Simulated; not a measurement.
**AlGaNH (triplet): trial inputs and their diagnosis at distance Al1–Ga2 = 4.725 Å**

2 inputs are run for AlGaNH (triplet) as typed; the log has to tell whether the result can be used and what must change.

Computed with an electronic-structure code, Gaussian basis. Level: the settings change from run to run.

### 1 The geometry

The geometry derives from a PBE0/def2-TZVP stationary point (not a proven minimum). One bond is set to the value named and the two fragments are kept rigid. No spin-orbit coupling is included. 

4 atoms, charge 0, spin multiplicity 3.

Atoms are counted from 1 here; the program's logs count them from 0.

Bond lengths: Ga2–N3 1.751 Å, N3–H4 1.022 Å. Angles: Ga2–N3–H4 114.7°.

### 2 Input 1

in.yaml

```yaml
crystal:
  periodic: [false, false, false]
  atoms:
    - {symbol: Al, position_ang: [0.000000, -0.213603, 4.548352]}
    - {symbol: Ga, position_ang: [0.000059, 0.004329, -0.171620]}
    - {symbol: N, position_ang: [0.000025, -0.313009, -1.894073]}
    - {symbol: H, position_ang: [-0.000083, 0.522282, -2.482659]}
basis:
  gaussian: {orbitals: cc-pVDZ}
correlation: {active_space: {window: {electrons: 4, orbitals: 4}}}
magnetization: {spin_polarized: true, initial_magnetization: 2}
```

Launch:

```
$ dft run in.yaml --threads 1 --pin off --events-out ev --progress --plain --max-ram 2393MiB
```

Output:

```text
Error: invalid value for `correlation.active_space`: it starts from restricted Hartree–Fock orbitals; set hamiltonian.xc: hf without magnetization.spin_polarized
```

Run time: 0.03 s. Hardware: 1 thread of Arm Neoverse V2, shared host.

What is wrong: The run was refused. An active space is asked on unrestricted orbitals. Fix: drop spin_polarized: true.

### 3 Input 2

in.yaml

```yaml
crystal:
  periodic: [false, false, false]
  atoms:
    - {symbol: Al, position_ang: [0.000000, -0.213603, 4.548352]}
    - {symbol: Ga, position_ang: [0.000059, 0.004329, -0.171620]}
    - {symbol: N, position_ang: [0.000025, -0.313009, -1.894073]}
    - {symbol: H, position_ang: [-0.000083, 0.522282, -2.482659]}
basis:
  gaussian: {orbitals: cc-pVDZ}
magnetization: {spin_polarized: false, initial_magnetization: 2}
correlation: {method: sc_nevpt2, electrons: outside_noble_gas, active_space: {window: {electrons: 4, orbitals: 4}, states: [{multiplicity: 3, weights: [1, 1]}], root: 5}}
```

Same command.

Output:

```text
Error: the active space averages no state 5, counted from zero
```

Wall time 0.03 s (1 thread of Arm Neoverse V2, shared host).

**Diagnosis.** The run was refused. The root asked for lies beyond the states averaged. Cure: average more states or name a lower root. 

### 4 Summary

```
input                level    ended                                               cause    time
    1  CASSCF(4,4)/cc-pVDZ  refused   an active space is asked on unrestricted orbitals  0.03 s
    2  NEVPT2(4,4)/cc-pVDZ  refused  the root asked for lies beyond the states averaged  0.03 s
```

2 refused.
